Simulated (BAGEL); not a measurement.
# As4 (arsenic tetramer) at HF/STO-3G (density fitting with cc-pvqz-jkfit)

Aim: the vertical ionisation energy of As4 (arsenic tetramer) at HF/STO-3G (density fitting with cc-pvqz-jkfit), from 2 runs. 

Program for the calculation: BAGEL 1.2.2.

4 further runs of the same task are left out: 2 that didn't finish, 2 set aside as unsound or not needed.

## (1) The system as given

As4 has 4 atoms, charge 0, and is taken as a singlet. SMILES: `[As]12[As]3[As]1[As]23`. The coordinates come from a PBE0-D4/def2-TZVP relaxation.

Bond lengths: As1–As2 2.424 Å, As1–As3 2.424 Å, As2–As3 2.424 Å, As1–As4 2.424 Å, As2–As4 2.424 Å, As3–As4 2.424 Å. Some angles: As1–As2–As3 60.0°, As1–As2–As4 60.0°, As3–As2–As4 60.0°, As2–As1–As3 60.0°, As2–As1–As4 60.0°, As3–As1–As4 60.0°, As1–As3–As2 60.0°, As1–As3–As4 60.0°, As2–As3–As4 60.0°, As1–As4–As2 60.0°.

## (2) The energy at HF/STO-3G (density fitting with cc-pvqz-jkfit)

Contents of hf.json:

```json
{ "bagel": [

{
  "title": "molecule",
  "basis": "sto-3g",
  "df_basis": "cc-pvqz-jkfit",
  "angstrom": "true",
  "geometry": [
    { "atom": "As", "xyz": [    0.408230,   -1.037610,    0.980150 ] },
    { "atom": "As", "xyz": [   -0.244980,    1.281220,    0.708840 ] },
    { "atom": "As", "xyz": [   -1.243230,   -0.430680,   -0.687660 ] },
    { "atom": "As", "xyz": [    1.079970,    0.187070,   -1.001320 ] }
  ]
},
{
  "title": "hf"
},
{
  "title": "print",
  "file": "orbitals.molden",
  "orbitals": "true"
}

]}
```

Command:

```console
$ BAGEL_NUM_THREADS=1 BAGEL hf.json > hf.out
```

What it wrote:

```text
* using 1 threads per process

  ===============================================================
  ===============================================================

  *** Geometry ***

  { "atom" : "As", "xyz" : [      0.771443,     -1.960799,      1.852215 ] },
  { "atom" : "As", "xyz" : [     -0.462945,      2.421155,      1.339513 ] },
  { "atom" : "As", "xyz" : [     -2.349364,     -0.813867,     -1.299489 ] },
  { "atom" : "As", "xyz" : [      2.040848,      0.353511,     -1.892221 ] },

  Number of auxiliary basis functions:      872

  Since a DF basis is specified, we compute 2- and 3-index integrals:
    o Being stored without compression. Storage requirement is 0.036 GB

  Number of basis functions:       72
  Number of electrons      :      132

    * METHOD: MOLECULE                             0.41

  *** RHF ***

  === Nuclear Repulsion ===
  1426.2375139597

      * DIIS with orbital gradients will be used.

  === RHF iteration (sto-3g) ===
      0      -8837.22801461          0.00168704           0.22
      1      -8837.23585619          0.00034272           0.22
      2      -8837.23636628          0.00007814           0.21
      3      -8837.23641071          0.00001034           0.21
      4      -8837.23641147          0.00000104           0.21
      5      -8837.23641148          0.00000003           0.22
      6      -8837.23641148          0.00000001           0.22
    * SCF iteration converged.

    * Permanent dipole moment:
           (   -0.000000,     0.000001,     0.000000) a.u.

    * METHOD: HF                                   1.80

    * METHOD: PRINT                                0.01

  ===============================================================
```

Run time: 2.4 s. Hardware: 1 thread of AMD EPYC 9R45 (Zen 5), shared host; peak memory 0.26 GiB.

## (3) The doublet cation at the same level

Contents of hf.json:

```json
{ "bagel": [

{
  "title": "molecule",
  "basis": "sto-3g",
  "df_basis": "cc-pvqz-jkfit",
  "angstrom": true,
  "geometry": [
    { "atom": "As", "xyz": [       0.408230,      -1.037610,       0.980150 ] },
    { "atom": "As", "xyz": [      -0.244980,       1.281220,       0.708840 ] },
    { "atom": "As", "xyz": [      -1.243230,      -0.430680,      -0.687660 ] },
    { "atom": "As", "xyz": [       1.079970,       0.187070,      -1.001320 ] }
  ]
},

{
  "title": "uhf",
  "charge": 1,
  "nopen": 1
},

{
  "title": "print",
  "file": "orbitals.molden",
  "orbitals": true
}

]}
```

Command:

```console
$ BAGEL_NUM_THREADS=1 BAGEL hf.json > hf.out
```

What it wrote:

```text
* using 1 threads per process

  ===============================================================
  ===============================================================

  *** Geometry ***

  { "atom" : "As", "xyz" : [      0.771443,     -1.960799,      1.852215 ] },
  { "atom" : "As", "xyz" : [     -0.462945,      2.421155,      1.339513 ] },
  { "atom" : "As", "xyz" : [     -2.349364,     -0.813867,     -1.299489 ] },
  { "atom" : "As", "xyz" : [      2.040848,      0.353511,     -1.892221 ] },

  Number of auxiliary basis functions:      872

  Since a DF basis is specified, we compute 2- and 3-index integrals:
    o Being stored without compression. Storage requirement is 0.036 GB

  Number of basis functions:       72
  Number of electrons      :      132

    * METHOD: MOLECULE                             0.39

  *** Open-shell HF ***

  === Nuclear Repulsion ===
  1426.2375139597

      * DIIS with orbital gradients will be used.

  === UHF iteration (sto-3g) ===
      0      -8836.98087172          0.00537894           0.40
      1      -8837.00439678          0.00090813           0.38
      2      -8837.00579779          0.00029011           0.38
      3      -8837.00620016          0.00008270           0.38
      4      -8837.00628958          0.00004155           0.38
      5      -8837.00631569          0.00002396           0.38
      6      -8837.00632190          0.00000835           0.38
      7      -8837.00632330          0.00000640           0.38
      8      -8837.00632416          0.00000577           0.39
      9      -8837.00632455          0.00000558           0.39
     10      -8837.00632506          0.00000538           0.38
     11      -8837.00632779          0.00000470           0.38
     12      -8837.00633118          0.00000451           0.39
     13      -8837.00634017          0.00000543           0.39
     14      -8837.00633928          0.00000612           0.39
     15      -8837.00635236          0.00003728           0.38
[... 23 lines of this table left out ...]
     39      -8837.00635615          0.00000001           0.37
     40      -8837.00635615          0.00000001           0.38
     41      -8837.00635615          0.00000001           0.38
     42      -8837.00635615          0.00000001           0.38
     43      -8837.00635615          0.00000001           0.38
     44      -8837.00635615          0.00000001           0.37
     45      -8837.00635615          0.00000001           0.37
     46      -8837.00635615          0.00000001           0.38
    * SCF iteration converged.

    * S^2 (UHF) is 0.7767

    * Permanent dipole moment:
           (   -0.000007,     0.000025,    -0.000003) a.u.

    * METHOD: UHF                                 18.20

    * METHOD: PRINT                                0.01

  ===============================================================
```

Wall time 19 s (1 thread of AMD EPYC 9R45 (Zen 5), shared host); peak memory 0.26 GiB.

## (4) Results

Level: HF/STO-3G (density fitting with cc-pvqz-jkfit).

| quantity | value |
| --- | --- |
| singlet As4: total energy | -8837.23641 Eh |
| singlet As4: dipole moment | 0.00 D |
| singlet As4: HOMO energy | -6.49 eV |
| singlet As4: LUMO energy | 5.94 eV |
| singlet As4: HOMO–LUMO gap | 12.42 eV |
| doublet cation: total energy | -8837.00636 Eh |
| doublet cation: ⟨S²⟩ | 0.777 |
| vertical ionisation energy (to the doublet cation) | 6.260 eV |

What this shows: The vertical ionisation energy comes to 6.26 eV (144 kcal/mol). The negative HOMO energy of the first species, 6.49 eV, lies 0.23 eV above that difference. In a minimal basis such a difference can be off by several eV, whatever the method.
